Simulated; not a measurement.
# H5Os3: what a guessed cell relaxes into

Where does this trial cell of H5Os3 go when cell and atoms are let free?

Computed with an electronic-structure code (DFT PBE, scalar-relativistic, plane waves, PAW, unless a step's input says otherwise).

**1. The starting structure**

It takes space group P6mm (No. 183, hexagonal). The conventional cell has a = 4.119 Å, b = 4.119 Å, c = 6.615 Å, α = 90.00°, β = 90.00°, γ = 120.00°. H (site symmetry 2mm) has 4 H at 2.06 Å and 2 Os at 2.07 Å in its first shell of neighbours. H (site symmetry 6mm) is surrounded by 1 H at 0.97 Å. Os (site symmetry 3m) is surrounded by 3 H at 2.07 Å. Around Os (site symmetry 6mm) lie 1 H at 1.92 Å.

Coordinates:

```cif
data_structure
_symmetry_space_group_name_H-M 'P6mm'
_symmetry_Int_Tables_number 183
_cell_length_a 4.1188
_cell_length_b 4.1188
_cell_length_c 6.6152
_cell_angle_alpha 90.000
_cell_angle_beta 90.000
_cell_angle_gamma 120.000
_cell_volume 97.19
loop_
_atom_site_label
_atom_site_type_symbol
_atom_site_symmetry_multiplicity
_atom_site_Wyckoff_symbol
_atom_site_fract_x
_atom_site_fract_y
_atom_site_fract_z
_atom_site_occupancy
H1 H 3 c 0.50000 0.00000 0.44919 1
H2 H 1 a 0.00000 0.00000 0.72348 1
H3 H 1 a 0.00000 0.00000 0.86985 1
Os1 Os 2 b 0.33333 0.66667 0.19391 1
Os2 Os 1 a 0.00000 0.00000 0.15994 1
```

The cell is invented: random cell by space group and Wyckoff sites (P6mm, No. 183). Lengths come from tabulated atomic sizes and are only a guess.

**2. The guess as it stands, on a coarse mesh**

input.yaml

```yaml
crystal:
  lattice:
    - [4.11875268, 0.0, 0.0]
    - [-2.05937634, 3.56694445, 0.0]
    - [0.0, 0.0, 6.61524645]
  atoms:
    - { symbol: H, position: [0.5, 0.0, 0.44918782] }
    - { symbol: H, position: [0.0, 0.5, 0.44918782] }
    - { symbol: H, position: [0.5, 0.5, 0.44918782] }
    - { symbol: H, position: [0.0, 0.0, 0.72348336] }
    - { symbol: H, position: [0.0, 0.0, 0.86985204] }
    - { symbol: Os, position: [0.33333333, 0.66666667, 0.19390887] }
    - { symbol: Os, position: [0.66666667, 0.33333333, 0.19390887] }
    - { symbol: Os, position: [0.0, 0.0, 0.15993977] }
basis:
  ecutwfc: 420
kpoints:
  mp_grid: { grid: [6, 6, 4] }
hamiltonian:
  xc: pbe
scf:
  occupations: { method: gaussian, width: 0.1 }
  lower_state_search: "off"
output:
  forces: true
  stress: true
  eigenvalues: true
```

Run with:

```console
$ dft run input.yaml --threads 1 --pin off --max-ram 2560MiB --backend cpu --events-out ev --progress --plain --runs-dir out
```

Log (excerpt; [...] marks lines left out):

```text
Warning: RAYON_NUM_THREADS=1 ignored (pool sized by the plan → 1); use --threads N
[...]
Pseudopotentials: kind: paw
Pseudopotential: H, paw, valence charge 1, recommended cutoff 420 eV (normal), H.paw
Pseudopotential: Os, paw, valence charge 16, recommended cutoff 420 eV (normal), Os.paw
Functional definition: PBE
[...]
Crystal: 8 atoms, lattice volume = 97.187 Å³
Basis set: ecut = 420 eV, 1871 PW (Γ), exchange–correlation on 60×60×90 points (8 copies of the dense FFT grid, shifted against one another)
Bands: 35, of which v1, the nominal top of the filled ones, is band 27 counted from 1 (26 counted from 0)
Symmetry: 12 space group operations
Space group: P6mm (ITA 183), of the structure as read, at distance tolerance 4.6e-5 Å
[...]
Entropy (-TS):   -0.035040 eV (-4.380 meV/atom)
Fermi energy:    9.600665 eV
[...]
--- Forces (eV/Å), atoms counted from 1 ---
  atom   1  H     -0.00000000     0.00000000    -1.90615340
  atom   2  H     -0.00000000     0.00000000    -1.90615340
  atom   3  H      0.00000000     0.00000000    -1.90615340
  atom   4  H      0.00000000    -0.00000000     1.60050392
  atom   5  H      0.00000000     0.00000000    -2.77518080
  atom   6  Os    -0.00000000     0.00000000     4.86264938
  atom   7  Os     0.00000000    -0.00000000     4.86264938
  atom   8  Os    -0.00000000    -0.00000000    -2.83202710
[...]
--- Stress (GPa, compression-positive) ---
       60.810953       0.000000       0.000000
        0.000000      60.810953       0.000000
        0.000000       0.000000     -14.534609
  P = ⅓ Tr σ = 35.6958 GPa (356.958 kbar)
--- Band table (eV; the first three rows and the last of 21) ---
[...]
```

It took 3.1 s on 1 thread of Intel Xeon 6985P-C at 2.30GHz (Granite Rapids), shared host; peak memory 0.39 GiB.

The probe gives pressure 35.7 GPa, largest force 4.86 eV/Å, gap on this mesh none (metal). A cheap, loose relaxation comes first.

(Part 1 of 3 ends here.)
